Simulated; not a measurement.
# YSn3: a single point and what it writes

One self-consistent run on YSn3 (a known structure type filled with other elements, at an estimated volume), nothing relaxed, to see whether it is a metal or has a gap, how the charge is shared and how far the cell is from equilibrium.

Computed, not measured: unnamed code, DFT, a composed functional ({exchange: r2scan, correlation: pbe}), no spin polarisation, plane waves, PAW.

## 1. The system as given

Symmetry: Pm-3m, No. 221, cubic system. The conventional cell has a = 4.676 Å, b = 4.676 Å, c = 4.676 Å, α = 90.00°, β = 90.00°, γ = 90.00°. Y (site symmetry m-3m) has 12 Sn at 3.31 Å as nearest neighbours. Sn (site symmetry 4/mmm) has 4 Y at 3.31 Å and 8 Sn at 3.31 Å as nearest neighbours.

As a file:

```cif
data_structure
_symmetry_space_group_name_H-M 'P 1'
_symmetry_Int_Tables_number 1
_cell_length_a 4.6763
_cell_length_b 4.6763
_cell_length_c 4.6763
_cell_angle_alpha 90.000
_cell_angle_beta 90.000
_cell_angle_gamma 90.000
_cell_volume 102.26
loop_
_atom_site_label
_atom_site_type_symbol
_atom_site_fract_x
_atom_site_fract_y
_atom_site_fract_z
_atom_site_occupancy
Y1 Y 0.00000 0.00000 0.00000 1
Sn1 Sn 0.00000 0.50000 0.50000 1
Sn2 Sn 0.50000 0.00000 0.50000 1
Sn3 Sn 0.50000 0.50000 0.00000 1
```

It is a restart: the density comes from an earlier run on this cell.

## 2. Self-consistent run

input.yaml

```yaml
crystal:
  lattice:
    - [4.676341, 0.0, 0.0]
    - [0.0, 4.676341, 0.0]
    - [0.0, 0.0, 4.676341]
  atoms:
    - { symbol: "Y", position: [0.0, 0.0, 0.0] }
    - { symbol: Sn, position: [0.0, 0.5, 0.5] }
    - { symbol: Sn, position: [0.5, 0.0, 0.5] }
    - { symbol: Sn, position: [0.5, 0.5, 0.0] }
  symmetry: { tolerance: 0.0003 }
kpoints:
  mp_grid: { grid: [7, 7, 7], shift: [0, 0, 0] }
  band_path:
    path:
      - [0.0, 0.0, 0.0]
      - [0.0, 0.5, 0.0]
      - [0.5, 0.5, 0.0]
      - [0.0, 0.0, 0.0]
      - [0.5, 0.5, 0.5]
      - [0.0, 0.5, 0.0]
    npoints: 10
magnetization:
  spin_polarized: false
scf:
  occupations: { method: fermi_dirac }
  lower_state_search: "off"
  max_iter: 200
hamiltonian:
  pseudopotentials: { kind: paw }
  xc: { exchange: r2scan, correlation: pbe }
basis:
  ecutwfc: 500
  fft_grid_basis: typed
output:
  forces: true
  stress: true
  eigenvalues: true
  bader: true
  populations: true
  elf: true
  write_potential: true
  volumetric_format: npy
  dos:
    e_range: [-12, 8]
    de: 0.05
    projected: { site_lists: { Sn: [Sn], "Y": ["Y"] } }
checkpoint:
  read: saved_state
```

The program printed:

```text
Warning: RAYON_NUM_THREADS=1 ignored (pool sized by the plan → 1); use --threads N
Engine: dft, aarch64-unknown-linux-gnu
Pseudopotentials: kind: paw
Pseudopotential: Y, paw, valence charge 11, recommended cutoff 500 eV (meta_gga), Y.paw
Pseudopotential: Sn, paw, valence charge 14, recommended cutoff 500 eV (meta_gga), Sn.paw
Functional definition: unnamed
  exchange = r2scan_x
  correlation = pbe_c
scf.n_extra_bands: the run solves 37 bands and not the automatic 32, as the state that it takes up was solved on those
Crystal: 4 atoms, lattice volume = 102.263 Å³
Basis set: ecut = 500 eV, 2553 PW (Γ), exchange–correlation on 144×144×144 points (64 copies of the dense FFT grid, shifted against one another)
Bands: 37, of which v1, the nominal top of the filled ones, is band 27 counted from 1 (26 counted from 0)
Symmetry: 48 space group operations
Space group: Pm-3m (ITA 221), of the structure as read, at distance tolerance 1.4e-3 Å
k-points: 20 of 343
Non-local potential: Y, projectors of the file, l = 0: 3, l = 1: 2, l = 2: 2, l = 3: 1
Non-local potential: Sn, projectors of the file, l = 0: 2, l = 1: 2, l = 2: 2, l = 3: 2
PAW form: soft (Blöchl's): semilocal exchange-correlation on the pseudo side does not see the compensation charge
PAW frozen core: Y, regenerated for the run's functional (the file was generated under x = pbe(κ = 0.804, μ = 0.2195149727645171), c = pbe(β = 0.06672455060314922))
PAW frozen core: Sn, regenerated for the run's functional (the file was generated under x = pbe(κ = 0.804, μ = 0.2195149727645171), c = pbe(β = 0.06672455060314922))
PAW one-centre angular grid: Y, 590 points (default); XC on 160 Gauss nodes
PAW one-centre angular grid: Sn, 590 points (default); XC on 251 of its mesh's 2787 points in the sphere
Initial density: read from a saved state, or passed on in memory by an earlier SCF of this step, an earlier step, the calling program or the single point that the run made first
Initial wavefunctions: pseudopotential atomic-orbital guess
Functional: x = r2scan, c = pbe(β = 0.06672455060314922); τ floored in thin density (d = 2e-4 eV/Å³)
iter 1 solved again at ethr=3.95e-6 eV; its pass at ethr=3.10e-3 eV (dr2=2.09e-3 eV) is discarded
SCF iter   1: F=-21975.577619 eV  HF=-21975.574249 eV  |F-HF|=3.37e-3  |Δ(HF+E_count)|=         —  Δρ=1.25e-3  dr2=2.13e-3  dr2_τ=3.27e-4  ethr=3.95e-6  ⟨swp⟩=2.2  Hψ=4923  notcnv=0
preconditioner: auto → Kerker (q_TF=auto, 2.445 Å⁻¹)  [metal: Δε(μ)=0.055 eV  Ē_g=21.117 eV  σ=0.100 eV  W_gap=0.14  n_scr=26 (ndim 8)  ℏωp=26.2 eV  f_vac=0.000  D(μ)=1.76/eV (n_scr^D=6)]
SCF iter   2: F=-21975.578605 eV  HF=-21975.578782 eV  |F-HF|=1.78e-4  |Δ(HF+E_count)|=   4.53e-3  Δρ=8.16e-4  dr2=8.28e-4  dr2_τ=1.30e-5  ethr=3.95e-6  ⟨swp⟩=2.5  Hψ=1333  notcnv=0
SCF iter   3: F=-21975.578920 eV  HF=-21975.578887 eV  |F-HF|=3.29e-5  |Δ(HF+E_count)|=   1.05e-4  Δρ=1.58e-4  dr2=3.74e-5  dr2_τ=1.03e-6  ethr=1.56e-6  ⟨swp⟩=2.0  Hψ=963  notcnv=0
SCF iter   4: F=-21975.578934 eV  HF=-21975.578928 eV  |F-HF|=6.54e-6  |Δ(HF+E_count)|=   4.08e-5  Δρ=6.20e-5  dr2=5.19e-6  dr2_τ=1.05e-7  ethr=7.05e-8  ⟨swp⟩=2.0  Hψ=1253  notcnv=0
SCF iter   5: F=-21975.578936 eV  HF=-21975.578935 eV  |F-HF|=1.62e-6  |Δ(HF+E_count)|=   7.03e-6  Δρ=2.18e-5  dr2=5.72e-7  dr2_τ=2.03e-8  ethr=9.80e-9  ⟨swp⟩=2.4  Hψ=1274  notcnv=0
SCF iter   6: F=-21975.578937 eV  HF=-21975.578937 eV  |F-HF|=6.94e-8  |Δ(HF+E_count)|=   1.92e-6  Δρ=7.19e-6  dr2=6.40e-8  dr2_τ=1.76e-9  ethr=1.89e-10  ⟨swp⟩=10.8  Hψ=5018  notcnv=0
SCF 1 converged in 6 iterations: F = -21975.578937 eV  dr2 = 6.40e-8
NSCF: frozen V_eff on 51 k-points
SCF converged after 6 iterations
Free energy (F): -21975.578937 eV
Harris-Foulkes:  -21975.578937 eV  (|F-HF|=6.94e-8)
Internal energy: -21975.523043 eV  (E = F + TS)
E sigma→0 (E₀):  -21975.550990 eV
Entropy (-TS):   -0.055893 eV (-13.973 meV/atom)
Fermi energy:    12.288278 eV
--- Per-component energies (eV) ---
  E_band       = -332.901137
  E_kinetic    = 863.102973
  E_local      = -2910.601605  (includes V_loc(G=0)·N_el)
  E_nonlocal   = -47.986422
  E_hartree    = 1711.437158
  E_xc         = -1286.183082
  E_vxc        = -546.460207  (∫ρ·V_xc dr)
  E_paw        = -15327.225271  (= ΣΔE_a)
  E_vpaw       = -1153.101900  (= ΣTr[D̂ρ^β])
  E_aug_tail   = 0.000003  (compensation charges beyond the density's cutoff)
  E_vtau       = 39.264219  (kinetic-family band-sum trace: ∫τ·v_τ [+ j·A + Jᵃ·Aᵃ] dr)
  E_ewald      = -4980.600923
  E_core_change = 2.534127  (= ΣΔE_core)
  E_smearing   = -0.055893  (= −TS)
  E_closure    = -0.000000  (closes the sum)
  Σ components = -21975.578937   (vs F -21975.578937, Δ=0.00e0)
--- Forces (eV/Å), atoms counted from 1 ---
  atom   1  Y     -0.00000000     0.00000000     0.00000000
  atom   2  Sn     0.00000000     0.00000000     0.00000000
  atom   3  Sn     0.00000000    -0.00000000    -0.00000000
  atom   4  Sn     0.00000000     0.00000000    -0.00000000
  max |Σ_I F_I| component: 1.87e-28 eV/Å
--- Stress (GPa, compression-positive) ---
       -0.380624       0.000000       0.000000
       -0.000000      -0.380624       0.000000
        0.000000       0.000000      -0.380624
  P = ⅓ Tr σ = -0.3806 GPa (-3.806 kbar)
--- Band table (eV; the first three rows and the last of 20) ---
  k-point 0: bands = ["-33.2159", "-12.3956", "-12.3956", "-12.3956", "-10.3596", "-10.3584", "-10.3584", "-10.3584", "-10.2081", "-10.2081", "-10.1711", "-10.1711", "-10.1528", "-10.1528", "-10.1528", "-10.0545", "-10.0545", "-10.0545", "-10.0193", "0.6342", "6.9197", "6.9197", "8.7403", "8.7403", "8.7403", "13.6654", "13.6654", "13.6654", "14.0076", "14.1150", "14.1150", "14.1150", "14.7096", "14.7096", "17.3963", "17.3963", "17.3963"]
  k-point 1: bands = ["-33.2157", "-12.4040", "-12.3982", "-12.3982", "-10.3565", "-10.3494", "-10.3438", "-10.3438", "-10.2067", "-10.2005", "-10.1767", "-10.1700", "-10.1547", "-10.1493", "-10.1493", "-10.0697", "-10.0697", "-10.0545", "-10.0266", "0.7948", "5.9917", "7.0362", "8.8129", "8.8129", "9.5684", "12.6537", "12.8061", "12.8061", "13.6960", "14.4477", "14.8892", "15.2164", "15.2164", "16.2537", "16.7163", "16.8724", "16.8724"]
  k-point 2: bands = ["-33.2154", "-12.4227", "-12.4040", "-12.4040", "-10.3520", "-10.3226", "-10.3027", "-10.3027", "-10.2088", "-10.1882", "-10.1842", "-10.1635", "-10.1591", "-10.1428", "-10.1428", "-10.1109", "-10.1109", "-10.0544", "-10.0463", "1.2639", "4.5932", "7.3598", "8.9871", "8.9871", "10.7896", "11.2073", "12.0869", "12.0869", "13.7679", "14.7969", "15.0278", "15.6580", "15.6580", "16.5916", "17.0534", "17.0534", "17.7850"]
  k-point 19: bands = ["-33.2140", "-12.4195", "-12.4162", "-12.4162", "-10.2964", "-10.2868", "-10.2868", "-10.2475", "-10.2475", "-10.2377", "-10.2349", "-10.1959", "-10.1871", "-10.1871", "-10.1250", "-10.1250", "-10.0537", "-10.0537", "-10.0441", "4.1700", "4.7046", "4.7046", "7.2103", "8.2118", "8.2123", "8.2123", "13.6477", "14.8943", "14.8943", "15.6115", "15.6115", "15.8817", "18.1176", "18.1186", "18.1186", "18.9250", "18.9250"]
--- Löwdin populations: 4 sites ---
  site symbol       q [e]
     0      Y     10.6452
     1     Sn     14.0639
     2     Sn     14.0639
     3     Sn     14.0639
  spilling = 0.003075 (of n_electrons = 53.000000)
--- Bader charges: 4 sites ---
  site symbol  charge [e]  shift [e]
     0      Y      1.6025     0.0000
     1     Sn     -0.5342     0.0000
     2     Sn     -0.5342     0.0000
     3     Sn     -0.5342     0.0000
  estimated error of the sums over rays = 2.1e-4 e
```

Run time: 37 s. Hardware: 1 thread of an Arm CPU, shared host; peak memory 0.59 GiB.

## 3. Forces on the atoms, stress on the cell

All forces vanish by the symmetry of the sites.

Principal stresses (compression positive): -0.38, -0.38, -0.38 GPa; their mean, the pressure, is -0.38 GPa.

## 4. Band structure

bands.tsv at the labelled points (eV, zero at the Fermi level):

```tsv
point	band 26	band 27	band 28	band 29	band 30	band 31
Γ	1.38	1.38	1.38	1.72	1.83	1.83
X	-0.61	-0.61	0.28	0.71	1.55	2.76
M	-0.71	-0.23	0.62	0.62	1.94	2.06
Γ	1.38	1.38	1.38	1.72	1.83	1.83
R	-4.21	1.02	2.68	2.68	3.56	3.56
X	-0.61	-0.61	0.28	0.71	1.55	2.76
```

The same bands between the corners:

```
distance (1/Å)  band 28  band 29
          0.00     1.38     1.72
          0.13     0.85     1.39
          0.27     0.19     1.43
          0.40    -0.25     1.49
          0.54    -0.49     1.53
          0.67     0.28     0.71
          0.81     0.77     0.80
          0.94     0.86     1.40
          1.07     0.83     0.89
          1.21     0.24     0.70
          1.34     0.62     0.62
          1.53     0.43     0.60
          1.72     0.82     1.05
          1.91     0.85     2.02
          2.10     1.31     1.56
          2.29     1.38     1.72
          2.53     1.55     1.96
          2.76     0.65     1.84
          2.99     1.28     2.08
          3.22     2.51     2.51
          3.46     2.68     2.68
          3.65     2.57     2.62
          3.84     1.85     2.22
          4.03     1.23     1.28
          4.22     0.65     0.82
          4.41     0.28     0.71
```

## 5. Density of states

Counts of states in windows (eV from the Fermi level; tetrahedra), total and projected:

```tsv
from	to	total	Sn s	Sn p	Y d
-4.5	-4.0	0.70	0.05	0.54	0.07
-4.0	-3.5	0.91	0.05	0.71	0.11
-3.5	-3.0	1.30	0.06	0.99	0.22
-3.0	-2.5	1.17	0.07	0.79	0.28
-2.5	-2.0	1.08	0.14	0.66	0.25
-2.0	-1.5	0.85	0.13	0.51	0.18
-1.5	-1.0	0.83	0.12	0.50	0.20
-1.0	-0.5	0.80	0.10	0.48	0.19
-0.5	0.0	0.76	0.10	0.42	0.21
0.0	0.5	0.80	0.11	0.44	0.20
0.5	1.0	1.31	0.18	0.66	0.39
1.0	1.5	1.38	0.16	0.58	0.50
1.5	2.0	1.48	0.09	0.39	0.83
2.0	2.5	1.92	0.12	0.47	1.11
```

## 6. How the electrons are shared

Gathered by element (positive charge: electrons given up): Löwdin charges also hold the electrons that the projection spills.

```tsv
element	atoms	Bader charge (e)	Bader volume (Å³)	Löwdin charge (e)
Y	1	+1.60	16.8	+0.36
Sn	3	-0.53	28.5	-0.06
```

The Löwdin projection spills 0.3 % of the electrons and depends on the orbitals chosen; where it disagrees with Bader's partition, neither is an observable.

## 7. Real-space fields

Maps in the plane spanned by b and c at height 0.000 along a (axes of the input's cell), one cell: b runs left to right (14 points from zero), c bottom to top (14 points), 90° apart. These are the smooth PAW fields, not the true ones near the nuclei.

Valence density. Ten steps from '0' (0.07 e/Å³) to '9' (16.70 e/Å³), finer at the low end (step k begins (100^(k/10) - 1)/99 of the way up):
```
66520000000256
55310000000135
22100111110012
00001122211000
00011355531100
00012578752100
00012589852100
00012578752100
00011355531100
00001122211000
22100111110012
55310000000135
66520000000256
66520000000256
```

ELF. Ten even steps from '0' (0.00) to '9' (0.85):
```
89940112110499
99711344431179
54113655563114
00136433346310
01364322234631
11453200023541
12453200023542
11453200023541
01364322234631
00136433346310
54113655563114
99711344431179
89940112110499
38950011100598
```

Atoms within 0.2 Å of the plane, in fractions of b and c: Y at (0.00, 0.00), Sn at (0.50, 0.50).

Along short contacts, where the density is least:

```tsv
contact	length (Å)	minimum at (fraction)	density (e/Å³)	ELF
Y1–Sn2	3.307	0.45	0.135	0.14
Sn2–Sn3	3.307	0.50	0.170	0.40
```

## 8. Outcome

| quantity | value |
| --- | --- |
| largest force | 0.000 eV/Å |
| pressure | -0.4 GPa |
| character | metal |
| density of states, mean within 0.25 eV of the Fermi level | 1.8 per eV per cell |
| Bader charges | Y +1.60, Sn -0.53 e |

**Reading.** Bands cross the Fermi level: a metal; within 0.25 eV of the Fermi level the density of states averages 1.8 per eV per cell, mostly Sn p (54 %), Y d (25 %) and Sn s (14 %). At -0.4 GPa the volume is near equilibrium. Y loses most charge (+1.60 e on average) and Sn gains most (-0.53 e).
